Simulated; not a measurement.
# Si4NiPt3: from a guess to a relaxed structure, part 2 of 3

The task: take a trial cell of Si4NiPt3 to zero force and stress.

DFT PBE, scalar-relativistic, plane waves, PAW.

## 4. Relaxation on the finer mesh

The end of the coarse run is made exact in the group found at a tolerance of 0.06 Å and reduced to its primitive cell. The moments had died out, so spin is switched off.

File input.yaml:

```yaml
crystal:
  lattice:
    - [3.3657888173, -3.3984770923, 0.0]
    - [3.3657888173, 3.3984770923, 0.0]
    - [0.0, 0.0, 4.9425553065]
  atoms:
    - { symbol: Si, position: [0.5, 0.0, 0.1641831817] }
    - { symbol: Si, position: [0.0, 0.5, 0.1641831817] }
    - { symbol: Si, position: [0.0, 0.0, 0.830415857] }
    - { symbol: Si, position: [0.5, 0.5, 0.8556820248] }
    - { symbol: Ni, position: [0.5, 0.5, 0.3262531946] }
    - { symbol: Pt, position: [0.5, 0.0, 0.6697518583] }
    - { symbol: Pt, position: [0.0, 0.5, 0.6697518583] }
    - { symbol: Pt, position: [0.0, 0.0, 0.3197788438] }
basis:
  ecutwfc: 420
kpoints:
  mp_grid: { grid: [8, 8, 8] }
hamiltonian:
  xc: pbe
scf:
  occupations: { method: gaussian, width: 0.1 }
output:
  forces: true
  stress: true
  eigenvalues: true
  write_density: true
  write_potential: true
  elf: true
  volumetric_format: npy
relax:
  adjacent_minimum: "off"
  f_tol: 0.01
  max_steps: 80
  cell: { stress_tol: 0.05 }
```

Run with:

```
> dft run input.yaml --threads 4 --pin off --max-ram 8192MiB --backend cpu --events-out ev --progress --plain --runs-dir out
```

Standard output:

```text
Warning: RAYON_NUM_THREADS=4 ignored (pool sized by the plan → 4); use --threads N
Engine: dft, x86_64-unknown-linux-gnu
Pseudopotentials: kind: paw
Pseudopotential: Si, paw, valence charge 4, recommended cutoff 420 eV (normal), Si.paw
Pseudopotential: Ni, paw, valence charge 18, recommended cutoff 420 eV (normal), Ni.paw
Pseudopotential: Pt, paw, valence charge 18, recommended cutoff 420 eV (normal), Pt.paw
Functional definition: PBE
  parameter kappa = 0.804
  parameter beta = 0.06672455060314922
  exchange = pbe_x(kappa = kappa, mu = beta*pi^2/3)
  correlation = pbe_c(beta = beta)
Crystal: 8 atoms, lattice volume = 113.071 Å³
Basis set: ecut = 420 eV, 2181 PW (Γ), exchange–correlation on 64×64×72 points (8 copies of the dense FFT grid, shifted against one another)
Bands: 53, of which v1, the nominal top of the filled ones, is band 44 counted from 1 (43 counted from 0)
Symmetry: 4 space group operations
Space group: Cmm2 (ITA 35), of the structure as read, at distance tolerance 4.8e-5 Å
k-points: 105 of 512 (time reversal used)
Non-local potential: Si, projectors of the file, l = 0: 2, l = 1: 2, l = 2: 2
Non-local potential: Ni, projectors of the file, l = 0: 3, l = 1: 2, l = 2: 3, l = 3: 1
Non-local potential: Pt, projectors of the file, l = 0: 3, l = 1: 2, l = 2: 2, l = 3: 1
PAW form: soft (Blöchl's): semilocal exchange-correlation on the pseudo side does not see the compensation charge
PAW one-centre angular grid: Si, 110 points (default); XC on 64 Gauss nodes
PAW one-centre angular grid: Ni, 590 points (default); XC on 64 Gauss nodes
PAW one-centre angular grid: Pt, 590 points (default); XC on 64 Gauss nodes
Initial density: superposition of atomic densities (neutral atoms: chi_scale 0, normalization atom), corrected by the library's trained network
Initial wavefunctions: pseudopotential atomic-orbital guess
Functional: x = pbe(κ = 0.804, μ = 0.2195149727645171), c = pbe(β = 0.06672455060314922)
SCF iter   1: F=—  HF=-45956.278787 eV  |F-HF|=—  |Δ(HF+E_count)|=         —  Δρ=5.28e-3  dr2=2.52e-2  ethr=1.77e-3  ⟨swp⟩=7.3  Hψ=21607  notcnv=0  defer=1
preconditioner: auto → Kerker (q_TF=auto, 2.617 Å⁻¹)  [metal: Δε(μ)=0.026 eV  Ē_g=7.678 eV  σ=0.100 eV  W_gap=0.14  n_scr=28 (ndim 8)  ℏωp=26.1 eV  f_vac=0.000  D(μ)=1.96/eV (n_scr^D=6)]
SCF iter   2: F=—  HF=-45956.277733 eV  |F-HF|=—  |Δ(HF+E_count)|=   1.05e-3  Δρ=2.62e-3  dr2=6.59e-3  ethr=2.87e-5  ⟨swp⟩=2.0  Hψ=7741  notcnv=0  defer=1
SCF iter   3: F=—  HF=-45956.276928 eV  |F-HF|=—  |Δ(HF+E_count)|=   8.05e-4  Δρ=1.19e-3  dr2=1.49e-3  ethr=7.49e-6  ⟨swp⟩=2.3  Hψ=8444  notcnv=0  defer=1
SCF iter   4: F=—  HF=-45956.276792 eV  |F-HF|=—  |Δ(HF+E_count)|=   1.36e-4  Δρ=2.86e-4  dr2=1.26e-4  ethr=1.69e-6  ⟨swp⟩=1.8  Hψ=5543  notcnv=0  defer=1
SCF iter   5: F=—  HF=-45956.276772 eV  |F-HF|=—  |Δ(HF+E_count)|=   2.01e-5  Δρ=7.05e-5  dr2=9.05e-6  ethr=1.43e-7  ⟨swp⟩=2.6  Hψ=8841  notcnv=0  defer=1
SCF iter   6: F=—  HF=-45956.276668 eV  |F-HF|=—  |Δ(HF+E_count)|=   1.03e-4  Δρ=1.84e-5  dr2=8.28e-7  ethr=1.03e-8  ⟨swp⟩=2.0  Hψ=7994  notcnv=0  defer=1
SCF iter   7: F=-45956.276668 eV  HF=-45956.276668 eV  |F-HF|=1.13e-8  |Δ(HF+E_count)|=   1.61e-7  Δρ=3.74e-6  dr2=2.05e-8  ethr=1.14e-10  ⟨swp⟩=11.0  Hψ=39944  notcnv=0
SCF 1 converged in 7 iterations: F = -45956.276668 eV  dr2 = 2.05e-8
relax step   1: F+E_penalty+E_count = -45956.27666801 eV  Δ(F+E_penalty+E_count) = +0.000e0 eV  max|allowed force component| = 1.121e-1 eV/Å  Δτ_max = 0.0000 Å  P = +0.025 GPa  Ω = 113.071 Å³  (7 SCF iters, dr2 threshold 1.00e-7 eV, accepted)
Crystal: 8 atoms, lattice volume = 113.223 Å³
Initial density: handed on by an earlier stage of this run
Initial wavefunctions: those handed on with the density
iter 1 solved again at ethr=8.17e-7 eV; its pass at ethr=3.10e-3 eV (dr2=7.19e-4 eV) is discarded
SCF iter   1: F=—  HF=-45956.278006 eV  |F-HF|=—  |Δ(HF+E_count)|=         —  Δρ=8.49e-4  dr2=6.72e-4  ethr=8.17e-7  ⟨swp⟩=2.4  Hψ=23715  notcnv=0
preconditioner: auto → Kerker (q_TF=auto, 2.616 Å⁻¹)  [metal: Δε(μ)=0.009 eV  Ē_g=7.677 eV  σ=0.100 eV  W_gap=0.05  n_scr=28 (ndim 8)  ℏωp=26.1 eV  f_vac=0.000  D(μ)=1.94/eV (n_scr^D=6)]
SCF iter   2: F=—  HF=-45956.277833 eV  |F-HF|=—  |Δ(HF+E_count)|=   1.74e-4  Δρ=4.11e-4  dr2=1.69e-4  ethr=7.64e-7  ⟨swp⟩=1.0  Hψ=5565  notcnv=0
SCF iter   3: F=—  HF=-45956.277799 eV  |F-HF|=—  |Δ(HF+E_count)|=   3.42e-5  Δρ=1.45e-4  dr2=2.40e-5  ethr=1.91e-7  ⟨swp⟩=2.8  Hψ=10339  notcnv=0
SCF iter   4: F=—  HF=-45956.277796 eV  |F-HF|=—  |Δ(HF+E_count)|=   2.52e-6  Δρ=2.34e-5  dr2=1.06e-6  ethr=2.73e-8  ⟨swp⟩=1.9  Hψ=5828  notcnv=0
iter 5 did not close the SCF: its close was put off for the readings that it lacked (scf_convergence_deferred on its scf_iter line)
SCF iter   5: F=-45956.277796 eV  HF=-45956.277796 eV  |F-HF|=4.36e-8  |Δ(HF+E_count)|=   2.28e-7  Δρ=6.05e-6  dr2=6.61e-8  ethr=1.20e-9  ⟨swp⟩=2.4  Hψ=8182  notcnv=0
SCF iter   6: F=-45956.277796 eV  HF=-45956.277796 eV  |F-HF|=2.40e-8  |Δ(HF+E_count)|=   1.13e-8  Δρ=4.08e-6  dr2=2.77e-8  ethr=7.52e-11  ⟨swp⟩=5.6  Hψ=33527  notcnv=0
SCF 2 converged in 6 iterations: F = -45956.277796 eV  dr2 = 2.77e-8
relax step   2: F+E_penalty+E_count = -45956.27779573 eV  Δ(F+E_penalty+E_count) = -1.128e-3 eV  max|allowed force component| = 5.223e-2 eV/Å  Δτ_max = 0.0064 Å  P = -0.041 GPa  Ω = 113.223 Å³  energy of the carried Pulay correction = -5.059e-5 eV  (6 SCF iters, dr2 threshold 7.85e-7 eV, accepted)
Crystal: 8 atoms, lattice volume = 113.139 Å³
iter 1 solved again at ethr=4.83e-7 eV; its pass at ethr=3.10e-3 eV (dr2=4.25e-4 eV) is discarded
SCF iter   1: F=—  HF=-45956.278419 eV  |F-HF|=—  |Δ(HF+E_count)|=         —  Δρ=5.68e-4  dr2=4.00e-4  ethr=4.83e-7  ⟨swp⟩=2.1  Hψ=23019  notcnv=0
preconditioner: auto → Kerker (q_TF=auto, 2.616 Å⁻¹)  [metal: Δε(μ)=0.004 eV  Ē_g=7.682 eV  σ=0.100 eV  W_gap=0.02  n_scr=28 (ndim 8)  ℏωp=26.1 eV  f_vac=0.000  D(μ)=1.92/eV (n_scr^D=6)]
SCF iter   2: F=—  HF=-45956.278368 eV  |F-HF|=—  |Δ(HF+E_count)|=   5.07e-5  Δρ=2.73e-4  dr2=1.15e-4  ethr=4.55e-7  ⟨swp⟩=1.0  Hψ=5568  notcnv=0
SCF iter   3: F=—  HF=-45956.278249 eV  |F-HF|=—  |Δ(HF+E_count)|=   1.19e-4  Δρ=9.46e-5  dr2=1.30e-5  ethr=1.31e-7  ⟨swp⟩=2.0  Hψ=7841  notcnv=0
SCF iter   4: F=—  HF=-45956.278247 eV  |F-HF|=—  |Δ(HF+E_count)|=   2.46e-6  Δρ=2.92e-5  dr2=1.04e-6  ethr=1.48e-8  ⟨swp⟩=2.0  Hψ=8543  notcnv=0
iter 5 did not close the SCF: its close was put off for the readings that it lacked (scf_convergence_deferred on its scf_iter line)
SCF iter   5: F=-45956.278247 eV  HF=-45956.278247 eV  |F-HF|=2.82e-8  |Δ(HF+E_count)|=   2.23e-7  Δρ=5.68e-6  dr2=4.97e-8  ethr=1.18e-9  ⟨swp⟩=2.0  Hψ=7998  notcnv=0
SCF iter   6: F=-45956.278247 eV  HF=-45956.278247 eV  |F-HF|=1.08e-8  |Δ(HF+E_count)|=   2.76e-9  Δρ=2.94e-6  dr2=1.49e-8  ethr=5.65e-11  ⟨swp⟩=5.5  Hψ=34808  notcnv=0
SCF 3 converged in 6 iterations: F = -45956.278247 eV  dr2 = 1.49e-8
relax step   3: F+E_penalty+E_count = -45956.27824675 eV  Δ(F+E_penalty+E_count) = -4.510e-4 eV  max|allowed force component| = 1.145e-2 eV/Å  Δτ_max = 0.0046 Å  P = +0.050 GPa  Ω = 113.139 Å³  energy of the carried Pulay correction = -2.242e-5 eV  (6 SCF iters, dr2 threshold 1.71e-7 eV, accepted)
[... 12 lines left out ...]
relax step   4: F+E_penalty+E_count = -45956.27826761 eV  Δ(F+E_penalty+E_count) = -2.087e-5 eV  max|allowed force component| = 3.297e-3 eV/Å  Δτ_max = 0.0015 Å  P = -0.033 GPa  Ω = 113.181 Å³  energy of the carried Pulay correction = -3.648e-5 eV  (6 SCF iters, dr2 threshold 1.70e-8 eV, accepted)
[... 11 lines left out ...]
relax step   5: F+E_penalty+E_count = -45956.27828053 eV  Δ(F+E_penalty+E_count) = -1.292e-5 eV  max|allowed force component| = 2.460e-3 eV/Å  Δτ_max = 0.0003 Å  P = +0.003 GPa  Ω = 113.160 Å³  energy of the carried Pulay correction = -2.943e-5 eV  (6 SCF iters, dr2 threshold 9.77e-9 eV, accepted)
Initial wavefunctions: pseudopotential atomic-orbital guess (no wavefunctions were taken with the density)
iter 1 solved again at ethr=6.41e-7 eV; its pass at ethr=3.10e-3 eV (dr2=5.64e-4 eV) is discarded
SCF iter   1: F=—  HF=-45956.278380 eV  |F-HF|=—  |Δ(HF+E_count)|=         —  Δρ=9.59e-5  dr2=2.59e-7  ethr=6.41e-7  ⟨swp⟩=3.0  Hψ=33661  notcnv=0
eigensolver tolerance schedule: the retry pair's looser diagonalisation over-reported the residual by 2176.90 of it (diagonalisation noise at 0.82 of the residual, at the tolerance the schedule requests for it); recorded, not acted on — ethr = c·dr2/N_el stays at c = 1.0e-1
SCF iter   2: F=—  HF=-45956.278295 eV  |F-HF|=—  |Δ(HF+E_count)|=   8.49e-5  Δρ=4.86e-5  dr2=6.48e-8  ethr=2.95e-10  ⟨swp⟩=2.4  Hψ=10583  notcnv=0
SCF iter   3: F=—  HF=-45956.278303 eV  |F-HF|=—  |Δ(HF+E_count)|=   7.55e-6  Δρ=6.12e-6  dr2=3.48e-9  ethr=7.36e-11  ⟨swp⟩=1.0  Hψ=5565  notcnv=0
SCF iter   4: F=—  HF=-45956.278303 eV  |F-HF|=—  |Δ(HF+E_count)|=   1.09e-7  Δρ=5.68e-7  dr2=1.93e-10  ethr=3.96e-12  ⟨swp⟩=2.0  Hψ=9527  notcnv=0
iter 5 did not close the SCF: its close was put off for the readings that it lacked (scf_convergence_deferred on its scf_iter line)
SCF iter   5: F=-45956.278303 eV  HF=-45956.278303 eV  |F-HF|=2.91e-11  |Δ(HF+E_count)|=  1.82e-10  Δρ=2.89e-7  dr2=6.43e-11  ethr=1.00e-12  ⟨swp⟩=1.0  Hψ=5565  notcnv=0
iter 6 did not close the SCF: its close was put off for the readings that it lacked (scf_convergence_deferred on its scf_iter line)
SCF iter   6: F=-45956.278303 eV  HF=-45956.278303 eV  |F-HF|=7.28e-12  |Δ(HF+E_count)|=    0.00e0  Δρ=9.13e-8  dr2=7.89e-12  ethr=1.00e-12  ⟨swp⟩=1.0  Hψ=5565  notcnv=0
iter 7 did not close the SCF: its close was put off for the readings that it lacked (scf_convergence_deferred on its scf_iter line)
SCF iter   7: F=-45956.278303 eV  HF=-45956.278303 eV  |F-HF|=2.18e-11  |Δ(HF+E_count)|=  7.28e-12  Δρ=1.91e-8  dr2=3.98e-13  ethr=1.00e-12  ⟨swp⟩=1.0  Hψ=5565  notcnv=0
iter 8 did not close the SCF: its close was put off for the readings that it lacked (scf_convergence_deferred on its scf_iter line)
SCF iter   8: F=-45956.278303 eV  HF=-45956.278303 eV  |F-HF|=1.46e-11  |Δ(HF+E_count)|=  7.28e-12  Δρ=3.23e-9  dr2=1.21e-14  ethr=1.00e-12  ⟨swp⟩=1.0  Hψ=5565  notcnv=0
SCF iter   9: F=-45956.278303 eV  HF=-45956.278303 eV  |F-HF|=0.00e0  |Δ(HF+E_count)|=  7.28e-12  Δρ=1.73e-9  dr2=3.02e-15  ethr=1.00e-12  ⟨swp⟩=2.2  Hψ=16313  notcnv=0
SCF 6 converged in 9 iterations: F = -45956.278303 eV  dr2 = 3.02e-15
relax step   6: F+E_penalty+E_count = -45956.27830298 eV  Δ(F+E_penalty+E_count) = -2.245e-5 eV  max|allowed force component| = 2.453e-3 eV/Å  Δτ_max = 0.0000 Å  P = +0.003 GPa  Ω = 113.160 Å³  stress off target by 8.59e-3 GPa  SCF on the basis re-selected at this cell (its energy is not comparable with the rows above)  (9 SCF iters)
basis re-selected at this cell: Δ(F+E_penalty+E_count) = -2.245e-5 eV, ΔP = -0.000 GPa vs the last step (what re-selecting the basis moved, of the pressure what is left beyond the Pulay correction that the steps carried, after the strain that the cell walked since its last selection, with what the two solves' SCF thresholds leave and, on support functions, any second-order correction that the steps lacked; it is no measure of the basis error at this ecutwfc). This SCF's stress stands 8.59e-3 GPa from its target on what of the cell is left free (relax.cell.stress_tol is 5.00e-2 GPa) and its largest allowed force component is 2.45e-3 eV/Å (relax.f_tol is 1.00e-2 eV/Å): within both
SCF converged after 9 iterations
Free energy (F): -45956.278303 eV
Harris-Foulkes:  -45956.278303 eV  (|F-HF|=0.00e0)
Internal energy: -45956.268721 eV  (E = F + TS)
E sigma→0 (E₀):  -45956.273512 eV
Entropy (-TS):   -0.009582 eV (-1.198 meV/atom)
Fermi energy:    17.287926 eV
--- Per-component energies (eV) ---
  E_band       = -925.983927
  E_kinetic    = 2371.963876
  E_local      = -10953.409150  (includes V_loc(G=0)·N_el)
  E_nonlocal   = 1331.690377
  E_hartree    = 4473.392047
  E_xc         = -1098.568472
  E_vxc        = -1215.462988  (∫ρ·V_xc dr)
  E_paw        = -32045.296794  (= ΣΔE_a)
  E_vpaw       = -1407.551228  (= ΣTr[D̂ρ^β])
  E_aug_tail   = 0.001096  (compensation charges beyond the density's cutoff)
  E_ewald      = -10036.041701
  E_smearing   = -0.009582  (= −TS)
  E_closure    = -0.000000  (closes the sum)
  Σ components = -45956.278303   (vs F -45956.278303, Δ=0.00e0)
--- Forces (eV/Å), atoms counted from 1 ---
  atom   1  Si    -0.00000000    -0.00000000     0.00110133
  atom   2  Si    -0.00000000     0.00000000     0.00110133
  atom   3  Si     0.00000000    -0.00000000    -0.00140238
  atom   4  Si     0.00000000    -0.00000000     0.00075133
  atom   5  Ni    -0.00000000     0.00000000     0.00014462
  atom   6  Pt     0.00000000     0.00000000    -0.00207455
  atom   7  Pt     0.00000000    -0.00000000    -0.00207455
  atom   8  Pt    -0.00000000     0.00000000     0.00245304
  max |Σ_I F_I| component: 1.66e-7 eV/Å
--- Stress (GPa, compression-positive) ---
        0.008585       0.000000       0.000000
        0.000000       0.004671      -0.000000
        0.000000      -0.000000      -0.003289
  P = ⅓ Tr σ = 0.0033 GPa (0.033 kbar)
--- Band table (eV; the first three rows and the last of 105) ---
  k-point 0: bands = ["-86.4653", "-82.5375", "-82.3580", "-82.3571", "-46.9632", "-46.8298", "-46.8297", "-36.8884", "-36.7432", "-36.7431", "-36.7162", "-36.7161", "-36.5744", "-36.5744", "-36.5127", "-36.5127", "3.7331", "7.2846", "7.5947", "8.1400", "10.2950", "10.2950", "10.5694", "11.2202", "12.1047", "12.1052", "12.4412", "12.4416", "12.5949", "13.0259", "13.0794", "13.0796", "13.1398", "13.3938", "14.0154", "14.4729", "14.5222", "14.6358", "14.6361", "14.6924", "14.9402", "15.3038", "15.3101", "16.3628", "16.3650", "18.2996", "18.8837", "19.0142", "19.0143", "19.2246", "19.2869", "19.5985", "21.5714"]
  k-point 1: bands = ["-86.4653", "-82.5374", "-82.3580", "-82.3571", "-46.9633", "-46.8298", "-46.8297", "-36.8884", "-36.7432", "-36.7430", "-36.7163", "-36.7163", "-36.5745", "-36.5745", "-36.5127", "-36.5127", "3.8349", "7.3117", "7.6996", "8.0260", "10.2518", "10.2518", "10.3465", "11.2479", "11.9558", "11.9562", "12.4435", "12.5898", "12.5903", "12.7189", "13.0966", "13.1641", "13.1643", "13.2487", "13.8100", "14.5225", "14.5709", "14.5712", "14.6080", "14.9510", "15.1223", "15.3086", "15.4279", "16.6227", "16.6248", "17.9287", "18.6583", "18.7963", "18.7964", "19.1752", "20.1676", "20.2361", "21.4042"]
  k-point 2: bands = ["-86.4653", "-82.5374", "-82.3580", "-82.3571", "-46.9633", "-46.8298", "-46.8297", "-36.8883", "-36.7430", "-36.7429", "-36.7168", "-36.7165", "-36.5746", "-36.5746", "-36.5127", "-36.5127", "4.1272", "7.1571", "7.8922", "7.9967", "10.0292", "10.1523", "10.1524", "11.3202", "11.8159", "11.8163", "11.8631", "12.1138", "12.5880", "12.5888", "12.9870", "13.0993", "13.5294", "13.5297", "13.6032", "14.4795", "14.4798", "14.4927", "14.5232", "14.9620", "15.2020", "15.3052", "16.7751", "17.2471", "17.2490", "17.6492", "18.3056", "18.3058", "18.5043", "18.8686", "20.9258", "20.9273", "21.5809"]
  k-point 104: bands = ["-86.4652", "-82.5373", "-82.3575", "-82.3575", "-46.9633", "-46.8299", "-46.8298", "-36.8924", "-36.7603", "-36.7603", "-36.6919", "-36.6918", "-36.5889", "-36.5694", "-36.5281", "-36.5015", "7.3725", "7.5284", "7.6039", "7.6046", "9.3088", "9.3093", "9.3335", "10.0964", "10.9926", "11.2120", "11.2123", "11.3363", "11.5998", "11.6006", "12.5473", "13.2605", "13.6378", "13.7327", "13.7330", "13.8640", "13.9537", "14.6257", "14.6269", "14.8973", "15.1202", "15.1488", "15.1490", "15.4306", "20.8815", "20.8829", "20.9384", "21.3188", "21.4999", "21.5014", "21.5769", "21.7722", "21.9537"]
--- Relaxed structure (5 steps of the walk, 5 accepted, 1 SCFs on fresh bases) ---
  F+E_penalty+E_count = -45956.27830298 eV   max|allowed force component| = 2.453e-3 eV/Å   (the final SCF, on the basis selected at the relaxed cell)
  cell:  # Å, volume = 113.1597 Å³
    - [3.3830910047846054, -3.383490660501304, -3.636344005568142e-33]
    - [3.3830910047846054, 3.383490660501304, -7.08789344450594e-33]
    - [-7.87410315890672e-33, -2.509870381901517e-33, 4.942916446567897]
  atoms:
    - { symbol: Si, position: [0.5, -5.551115123125783e-17, 0.1651391687738964] }
    - { symbol: Si, position: [-5.551115123125783e-17, 0.5, 0.1651391687738964] }
    - { symbol: Si, position: [-2.8045646134707897e-34, -1.1312869790745904e-33, 0.829617324621739] }
    - { symbol: Si, position: [0.5, 0.5, 0.8534770250932658] }
    - { symbol: Ni, position: [0.5, 0.5, 0.3266108878428906] }
    - { symbol: Pt, position: [0.5, -5.551115123125783e-17, 0.670261041757072] }
    - { symbol: Pt, position: [-5.551115123125783e-17, 0.5, 0.670261041757072] }
    - { symbol: Pt, position: [8.495511101915914e-35, 2.8429760645655316e-34, 0.31949434158016804] }
```

Run time: 3.4 min. Hardware: 4 threads of Intel Xeon at 2.50GHz (Skylake/Cascade Lake), shared host; peak memory 0.81 GiB.

The steps of the relaxation:

```csv
step,E - E(step 1) (eV/cell),largest force component (eV/Å),pressure (GPa),volume (Å³)
1,0.0000,0.1121,0.03,113.07
2,-0.0011,0.0522,-0.04,113.22
3,-0.0016,0.0115,0.05,113.14
4,-0.0016,0.0033,-0.03,113.18
5,-0.0016,0.0025,0.00,113.16
6,-0.0016,0.0025,0.00,113.16
```

Step 1 is the start. Step 6 repeats the geometry before it on a plane-wave basis chosen anew for that cell, so its energy need not be comparable with the rows above.

Lengths and angles in the start's conventional setting:

|  | before | after | change |
| --- | --- | --- | --- |
| a (Å) | 6.732 | 6.766 | +0.5 % |
| b (Å) | 6.797 | 6.767 | -0.4 % |
| c (Å) | 4.943 | 4.943 | 0.0 % |
| volume (Å³/atom) | 14.13 | 14.14 | +0.1 % |
| shortest distance (Å) | 2.326 | 2.339 | +0.6 % |
| space group (0.01 Å) | Cmm2 | P4mm | changed |

Forces and stress were held to the start's 4 operations: a distortion of lower symmetry was not tested.

Density in a lattice plane of the grid's cell (edges 4.78 and 4.94 Å, at 0.500 of the third edge), which holds Si and Ni and Pt.

Ten even steps from '0' (0.06 e/Å³) to '9' (50.37 e/Å³):
```
000000000000000000000000
000000000000000000000000
000000000000000000000000
000000000000000000000000
111000000000000000000011
221000000000000000000012
221000000000000000000012
111000000000000000000011
100000000000000000000000
000000000000000000000000
000000000000000000000000
000000000012321000000000
000000000026962000000000
000000000026962000000000
000000000012321000000000
000000000000000000000000
000000000000000000000000
000000000000000000000000
000000000000000000000000
000000000000000000000000
```
Columns run along the first of these edges and rows up along the second, over one cell in 24 and 20 even steps from the bottom left corner. Atoms in the plane (fractional): Si at (0.00, 0.17), Si at (0.50, 0.85), Ni at (0.50, 0.33), Pt at (0.00, 0.67).

ELF in the same plane.

Ten even steps from ' ' (0.14) to '@' (0.80):
```
%%####**++++++**##**++++++++++**##**++++++**####
============**####==::::==::::==####**==========
------::--==**%%##==::--**--::==##%%**==--::----
****++--::--**%%%%**--..::..--**%%%%**--::--++**
%%%%##++----==##%%##++--::--++##%%##==----++##%%
%%%%##**==::--++######******######++--::==**##%%
%%%%##**==::::--++**##########**++--::::==**##%%
%%%%##**--::::::--==============--::::::--**##%%
##****==::..::::..................::::..::==****
====--::::::....                  ....::::::--==
--::::::::::..      ..::::::..      ..::::::::::
++++======--..    ..--==++==--..    ..--======++
######****==::    ::==**%%**==::    ::==****####
++**######**--..  ::==**%%**==::  ..--**######**
::::==##%%%%++::....::==++==::....::++%%%%##==::
==::::++%%%%**--..  ....::....  ..--**%%%%++::::
++--..==##%%##++--..............--++##%%##==..--
--::--++####**++++++++======++++++++**####++--::
******####**++****%%%%@@@@@@%%%%****++**####****
@@@@@@%%**++++**##%%@@@@@@@@@@%%##**++++**%%@@@@
```
Columns run along the first of these edges and rows up along the second, over one cell in 24 and 20 even steps from the bottom left corner. Atoms in the plane (fractional): Si at (0.00, 0.17), Si at (0.50, 0.85), Ni at (0.50, 0.33), Pt at (0.00, 0.67).

Both are smooth fields of the valence electrons: close to the nuclei they are not physical.

Maxima of ELF outside the ion cores: 0.82 on the Si–Pt line, 0.8 Å from Si; 0.82 on the Si–Ni line, 0.9 Å from Si.

(Continued in part 3 of 3.)
